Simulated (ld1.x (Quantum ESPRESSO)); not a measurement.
# A TM potential for cerium, from input to tests

Do these settings give a usable potential? It is generated, then checked for transferability, scattering, ghosts and hardness.

Method: ld1.x (Quantum ESPRESSO) 7.5, PBE, scalar-relativistic.

## Step 1: The atom and the settings

The settings as typed:

* element: cerium (Ce, Z = 58)
* type: norm-conserving Troullier–Martins (Kleinman–Bylander form)
* frozen core: [Xe]
* valence charge: 4
* reference configuration: 4f1 5d2 6s1 6p0
* partial waves: 6s (bound): rc 2.90 bohr; 6p (bound, empty): rc 4.15 bohr; 4f (bound): rc 1.45 bohr; 5d (bound): rc 3.70 bohr
* local potential: the d channel
* core correction: a·sin(br)/r model core inside 1.00 bohr

## Step 2: Generation

Ce.in

```
 &input
   title='Ce', zed=58., rel=1, dft='PBE', iswitch=3,
   config='[Xe] 4f1 5d2 6s1 6p0',
   nld=4, rlderiv=4.50, eminld=-2.0, emaxld=5.0, deld=0.02
 /
 &inputp
   pseudotype=2, tm=.true., lloc=2,
   nlcc=.true., rcore=1.00,
   file_pseudopw='Ce.UPF', file_wfcaegen='ae.wfc', file_wfcncgen='nc.wfc', file_beta='beta', file_chi='chi'
 /
4
6S  1  0   1.00   0.00  2.90  2.90  0.0
6P  2  1   0.00   0.00  4.15  4.15  0.0
4F  4  3   1.00   0.00  1.45  1.45  0.0
5D  3  2   2.00   0.00  3.70  3.70  0.0
 &test
   configts(1)='4f1 5d2 6s1 6p0'
 /
```

The run is started by

```bash
$ ld1.x < Ce.in > Ce.out
```

Output in Ce.out (without the banner and most projector matrices):

```text
     Program LD1 v.7.5
     --------------------------- All-electron run ----------------------------

     Ce
     scalar relativistic calculation

     atomic number is 58.00
     dft =PBE   lsd =0 sic =0 latt =0  beta=0.20 tr2=1.0E-14
     Exchange-correlation= PBE
                           (   1   4   3   4   0   0   0)
     mesh =1255 r(mesh) = 100.94310 a.u. xmin = -7.00 dx = 0.01250
     1 Ry =  13.60569312 eV, c = 137.03599908

     n l     nl                  e(Ry)          e(Ha)          e(eV)
     1 0     1S 1( 2.00)     -2959.7664     -1479.8832    -40269.6736
     2 0     2S 1( 2.00)      -473.7969      -236.8984     -6446.3349
     2 1     2P 1( 6.00)      -424.3030      -212.1515     -5772.9368
     3 0     3S 1( 2.00)      -101.9313       -50.9657     -1386.8466
     3 1     3P 1( 6.00)       -86.1928       -43.0964     -1172.7126
     4 0     4S 1( 2.00)       -20.5305       -10.2652      -279.3312
     4 1     4P 1( 6.00)       -15.3933        -7.6966      -209.4360
     3 2     3D 1(10.00)       -63.8435       -31.9218      -868.6356
     5 0     5S 1( 2.00)        -2.8661        -1.4330       -38.9949
     5 1     5P 1( 6.00)        -1.5986        -0.7993       -21.7503
     4 2     4D 1(10.00)        -8.0004        -4.0002      -108.8512
     4 3     4F 1( 1.00)        -0.2783        -0.1391        -3.7863
     5 2     5D 1( 2.00)        -0.1551        -0.0776        -2.1108
     6 0     6S 1( 1.00)        -0.2348        -0.1174        -3.1949
     6 1     6P 1( 0.00)        -0.0774        -0.0387        -1.0534

     final scf error:  5.5E-15 reached in  28 iterations

     Etot =  -17720.854561 Ry,   -8860.427281 Ha, -241104.509039 eV

     Ekin =   18783.272258 Ry,    9391.636129 Ha,  255559.438194 eV
     Encl =  -42932.577396 Ry,  -21466.288698 Ha, -584127.473031 eV
     Eh   =    6846.995721 Ry,    3423.497861 Ha,   93158.122598 eV
     Exc  =    -418.545145 Ry,    -209.272572 Ha,   -5694.596800 eV

     normalization and overlap integrals

     s(1S/1S) =  1.000000  <r> =   0.0246  <r2> =    0.0008  r(max) =   0.0158
     s(2S/2S) =  1.000000  <r> =   0.1052  <r2> =    0.0131  r(max) =   0.0887
     s(2P/2P) =  1.000000  <r> =   0.0924  <r2> =    0.0104  r(max) =   0.0717
     s(3S/3S) =  1.000000  <r> =   0.2786  <r2> =    0.0887  r(max) =   0.2534
     s(3P/3P) =  1.000000  <r> =   0.2767  <r2> =    0.0887  r(max) =   0.2502
     s(4S/4S) =  1.000000  <r> =   0.6373  <r2> =    0.4580  r(max) =   0.5928
     s(4P/4P) =  1.000000  <r> =   0.6747  <r2> =    0.5174  r(max) =   0.6154
     s(3D/3D) =  1.000000  <r> =   0.2536  <r2> =    0.0758  r(max) =   0.2049
     s(5S/5S) =  1.000000  <r> =   1.5223  <r2> =    2.6044  r(max) =   1.3697
     s(5P/5P) =  1.000000  <r> =   1.7721  <r2> =    3.5645  r(max) =   1.5520
     s(4D/4D) =  1.000000  <r> =   0.7441  <r2> =    0.6420  r(max) =   0.6551
     s(4F/4F) =  1.000000  <r> =   1.1205  <r2> =    1.6973  r(max) =   0.7061
     s(5D/5D) =  1.000000  <r> =   3.1774  <r2> =   12.4920  r(max) =   2.2301
     s(6S/6S) =  1.000000  <r> =   4.5420  <r2> =   23.4864  r(max) =   3.8654
     s(6P/6P) =  1.000000  <r> =   6.4359  <r2> =   47.8277  r(max) =   5.2177

     ------------------------ End of All-electron run ------------------------

     --------------------- Generating NC pseudopotential ---------------------

      Generating local pot.: lloc=2, matching radius rcloc =   3.7000

      Computing core charge for nlcc:

       r > 1.00 : true rho core
       r < 1.00 : rho core = a sin(br)/r    a=  22.71  b=   2.52

      Integrated core pseudo-charge :  19.09

      Wfc   6S  rcut= 2.900  Using Troullier-Martins method

      Wfc   6P  rcut= 4.115  Using Troullier-Martins method

      Wfc   4F  rcut= 1.440  Using Troullier-Martins method

     ------------------- End of pseudopotential generation -------------------

     [... the all-electron block is printed once more ...]


     Computing logarithmic derivative in   4.51916
     Computing logarithmic derivative in   4.51916
     Computing the partial wave expansion
     R is outside the sphere for l=    0 j= 0.00
     R is outside the sphere for l=    1 j= 0.00
       no projector for channel:   2
     R is outside the sphere for l=    3 j= 0.00

     ---------------------- Testing the pseudopotential ----------------------

     Ce
     scalar relativistic calculation

     atomic number is 58.00   valence charge is  4.00
     dft =PBE   lsd =0 sic =0 latt =0  beta=0.20 tr2=1.0E-14
     mesh =1255 r(mesh) = 100.94310 xmin = -7.00 dx = 0.01250

     n l     nl             e AE (Ry)        e PS (Ry)    De AE-PS (Ry)
     4 3     4F   1( 1.00)       -0.27829       -0.27828       -0.00001
     3 2     5D   1( 2.00)       -0.15514       -0.15514       -0.00000
     1 0     6S   1( 1.00)       -0.23482       -0.23482       -0.00000
     2 1     6P   1( 0.00)       -0.07742       -0.07742       -0.00000

     eps = 8.2E-15  iter = 12

     Etot =  -17720.854561 Ry,   -8860.427281 Ha, -241104.509039 eV
     Etotps =   -36.273403 Ry,     -18.136702 Ha,    -493.524795 eV

     Ekin =      22.447959 Ry,      11.223979 Ha,     305.420036 eV
     Encl =     -14.064838 Ry,      -7.032419 Ha,    -191.361863 eV
     Ehrt =       5.060084 Ry,       2.530042 Ha,      68.845948 eV
     Ecxc =     -34.333837 Ry,     -17.166919 Ha,    -467.135654 eV
     (Ecc =     -30.562013 Ry,     -15.281006 Ha,    -415.817363 eV)
     Epseu=     -15.382771 Ry,      -7.691385 Ha,    -209.293261 eV

     ---------------------- End of pseudopotential test ----------------------
```

Wall time 3.1 s (1 thread of Neoverse-V2, shared host). (Generation and the later configuration tests together.)

All-electron and pseudo partial waves u(r) = r·R(r), from the program's wave files:

| r (bohr) | 5d AE | 5d PS | 4f AE | 4f PS |
| --- | --- | --- | --- | --- |
| 0.208 | 0.1370 | 0.0027 | 0.2513 | 0.0485 |
| 0.415 | -0.1781 | 0.0202 | 0.7256 | 0.4572 |
| 0.622 | -0.2460 | 0.0630 | 0.9330 | 0.9742 |
| 0.830 | -0.0919 | 0.1343 | 0.9264 | 1.0445 |
| 1.038 | 0.1146 | 0.2283 | 0.8327 | 0.8701 |
| 1.245 | 0.2944 | 0.3319 | 0.7200 | 0.7220 |
| 1.453 | 0.4283 | 0.4309 | 0.6116 | 0.6116 |
| 1.660 | 0.5159 | 0.5113 | 0.5152 | 0.5152 |
| 1.868 | 0.5664 | 0.5663 | 0.4317 | 0.4317 |
| 2.075 | 0.5889 | 0.5946 | 0.3617 | 0.3617 |
| 2.282 | 0.5920 | 0.6002 | 0.3033 | 0.3033 |
| 2.490 | 0.5822 | 0.5895 | 0.2549 | 0.2549 |
| 2.698 | 0.5642 | 0.5690 | 0.2149 | 0.2149 |
| 2.905 | 0.5415 | 0.5438 | 0.1821 | 0.1821 |
| 3.113 | 0.5160 | 0.5167 | 0.1549 | 0.1549 |
| 3.320 | 0.4895 | 0.4896 | 0.1324 | 0.1324 |
| 3.528 | 0.4626 | 0.4626 | 0.1135 | 0.1135 |
| 3.735 | 0.4361 | 0.4361 | 0.0978 | 0.0978 |
| 3.943 | 0.4101 | 0.4101 | 0.0845 | 0.0845 |
| 4.150 | 0.3850 | 0.3850 | 0.0733 | 0.0733 |
| 4.358 | 0.3607 | 0.3607 | 0.0636 | 0.0636 |
| 4.565 | 0.3374 | 0.3374 | 0.0554 | 0.0554 |
| 4.773 | 0.3150 | 0.3150 | 0.0484 | 0.0484 |
| 4.980 | 0.2938 | 0.2938 | 0.0423 | 0.0423 |
| 5.188 | 0.2735 | 0.2735 | 0.0370 | 0.0370 |
| 5.395 | 0.2544 | 0.2544 | 0.0324 | 0.0324 |

(Part 1 of 2 ends here.)
